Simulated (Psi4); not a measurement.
**GeH2Cl (SMILES [Cl][GeH2]) at UBP86/aug-cc-pVDZ**

What is the vertical electron affinity of GeH2Cl at UBP86/aug-cc-pVDZ? 

Program for the calculation: Psi4 1.11.

**1. The system as given**

GeH2Cl: 4 atoms, total charge 0, spin state doublet. As SMILES, `[Cl][GeH2]`. Geometry: relaxed at PBE0-D4/def2-TZVP.

Bond lengths: Cl1–Ge2 2.156 Å, Ge2–H3 1.546 Å, Ge2–H4 1.546 Å. Angles: Cl1–Ge2–H3 106.8°, Cl1–Ge2–H4 106.8°, H3–Ge2–H4 112.3°.

**2. A single-point energy at UBP86/aug-cc-pVDZ**

job.inp reads:

```
memory 1.6 GB

molecule {
  0 2
  Cl    -1.562900     0.305200     0.993500
  Ge     0.106700    -0.451100    -0.141600
  H      0.072700     0.259600    -1.514200
  H      1.383400    -0.113700     0.662300
  symmetry c1
}

set {
  basis aug-cc-pVDZ
  reference uks
  puream true
  scf_type pk
  dft_radial_points 99
  dft_spherical_points 590
  maxiter 100
}

energy_value, wavefunction = energy("bp86", return_wfn=True)
```

Run with:

```sh
$ psi4 -i job.inp -o job.out -n 1
```

job.out:

```text
[...]
  Running in c1 symmetry.
[...]
  Nuclear repulsion =  161.647276263878894
[...]
  Multiplicity = 2
[...]
  Nalpha       = 26
  Nbeta        = 25
[...]
    Number of basis functions: 81
[...]
   @UKS iter   1: -2537.75599425599557   -2.40355e+00   1.60324e-02 ADIIS/DIIS
[...]
   @UKS iter   9: -2538.68313930848217   -9.65119e-08   9.07997e-07 DIIS
[...]
   @S^2 Observed:                7.512984673E-01
[...]
    Orbital Energies [Eh]
    ---------------------
    Alpha Occupied:
       1A   -397.266047     2A   -100.741989     3A    -49.269635
       4A    -43.884541     5A    -43.883693     6A    -43.882576
       7A     -9.190341     8A     -7.012320     9A     -7.005781
      10A     -7.004148    11A     -6.033618    12A     -4.251465
      13A     -4.248709    14A     -4.245360    15A     -1.154395
      16A     -1.152469    17A     -1.149751    18A     -1.149273
      19A     -1.147647    20A     -0.756308    21A     -0.515292
      22A     -0.355021    23A     -0.350346    24A     -0.308769
      25A     -0.283326    26A     -0.207254
    Alpha Virtual:
[...]
  @UKS Final Energy: -2538.68313930848217
   => Energetics <=
    Nuclear Repulsion Energy =            161.6472762638788936
    One-Electron Energy =               -3851.9186872798577497
    Two-Electron Energy =                1259.8477390281213957
    DFT Exchange-Correlation Energy =    -108.2594673206247080
    Empirical Dispersion Energy =           0.0000000000000000
    VV10 Nonlocal Energy =                  0.0000000000000000
    Total Energy =                      -2538.6831393084821684
  UHF NO Occupations:
  HONO-2 :   24  A 1.9998893
  HONO-1 :   25  A 1.9996353
[...]
 Multipole Moments:
 ------------------------------------------------------------------------------------
     Multipole            Electronic (a.u.)      Nuclear  (a.u.)        Total (a.u.)
 ------------------------------------------------------------------------------------
 L = 1.  Multiply by 2.5417464519 to convert [e a0] to [Debye]
 Dipole X            :          2.1545455           -1.6412928            0.5132527
 Dipole Y            :         -2.5739014            2.3769490           -0.1969523
 Dipole Z            :         -1.7386659            1.3958697           -0.3427962
 Magnitude           :                                                    0.6478640
[...]
```

Run time: 13 s. Hardware: 1 thread of Intel Xeon 6975P-C (Granite Rapids), shared host; peak memory 1 GiB.

**3. The singlet anion**

job.dat reads:

```
memory 1.6 GB

molecule {
  -1 1
  Cl    -1.562900     0.305200     0.993500
  Ge     0.106700    -0.451100    -0.141600
  H      0.072700     0.259600    -1.514200
  H      1.383400    -0.113700     0.662300
  units angstrom
  symmetry c1
}

set {
  basis aug-cc-pVDZ
  puream true
  scf_type pk
  dft_radial_points 99
  dft_spherical_points 590
}

E = energy('bp86')
```

Run with:

```sh
$ psi4 -i job.dat -o job.out -n 1
```

job.out:

```text
[...]
  Running in c1 symmetry.
[...]
  Nuclear repulsion =  161.647276263878894
[...]
  Multiplicity = 1
[...]
  Nalpha       = 26
  Nbeta        = 26
[...]
    Number of basis functions: 81
[...]
   @RKS iter   1: -2537.69899983262803   -2.34656e+00   1.63590e-02 DIIS/ADIIS
[...]
   @RKS iter  10: -2538.74165586197114   -6.48470e-09   1.93761e-07 DIIS
[...]
    Orbital Energies [Eh]
    ---------------------
    Doubly Occupied:
       1A   -397.013896     2A   -100.536772     3A    -49.018669
       4A    -43.633414     5A    -43.632028     6A    -43.631728
       7A     -8.986113     8A     -6.807198     9A     -6.801182
      10A     -6.800549    11A     -5.781793    12A     -4.000820
      13A     -3.995462    14A     -3.992753    15A     -0.903854
      16A     -0.901182    17A     -0.897976    18A     -0.894833
      19A     -0.893772    20A     -0.552919    21A     -0.284525
      22A     -0.144809    23A     -0.134795    24A     -0.106487
      25A     -0.082544    26A      0.039611
[...]
  @RKS Final Energy: -2538.74165586197114
   => Energetics <=
    Nuclear Repulsion Energy =            161.6472762638788936
    One-Electron Energy =               -3863.7209513209563738
    Two-Electron Energy =                1271.8094296371095879
    DFT Exchange-Correlation Energy =    -108.4774104420029630
    Empirical Dispersion Energy =           0.0000000000000000
    VV10 Nonlocal Energy =                  0.0000000000000000
    Total Energy =                      -2538.7416558619711395
[...]
 Multipole Moments:
 ------------------------------------------------------------------------------------
     Multipole            Electronic (a.u.)      Nuclear  (a.u.)        Total (a.u.)
 ------------------------------------------------------------------------------------
 L = 1.  Multiply by 2.5417464519 to convert [e a0] to [Debye]
 Dipole X            :          1.4589470           -1.6412928           -0.1823458
 Dipole Y            :         -2.1172711            2.3769490            0.2596779
 Dipole Z            :         -1.2414414            1.3958697            0.1544283
 Magnitude           :                                                    0.3528891
[...]
```

It took 12 s on 1 thread of Intel Xeon 6975P-C (Granite Rapids), shared host; peak memory 1 GiB.

**4. Results**

At UBP86/aug-cc-pVDZ:

| quantity | value |
| --- | --- |
| doublet GeH2Cl: total energy | -2538.68314 Eh |
| doublet GeH2Cl: dipole moment | 1.65 D |
| doublet GeH2Cl: HOMO energy (highest over α and β) | -5.64 eV |
| doublet GeH2Cl: LUMO energy (lowest over α and β) | -4.41 eV |
| doublet GeH2Cl: ⟨S²⟩ | 0.751 |
| singlet anion: total energy | -2538.74166 Eh |
| singlet anion: HOMO energy | 1.08 eV |
| singlet anion: LUMO energy | 3.03 eV |
| singlet anion: HOMO–LUMO gap (to an unbound level, set by the basis) | 1.95 eV |
| vertical electron affinity (to the singlet anion) | 1.592 eV |

At fixed nuclei the extra electron is bound by 1.59 eV (154 kJ/mol). The HOMO (singlet anion) lies at positive energy, 1.08 eV, from the functional's self-interaction, a short basis or an electron that isn't bound; only total energies against the neutral tell.
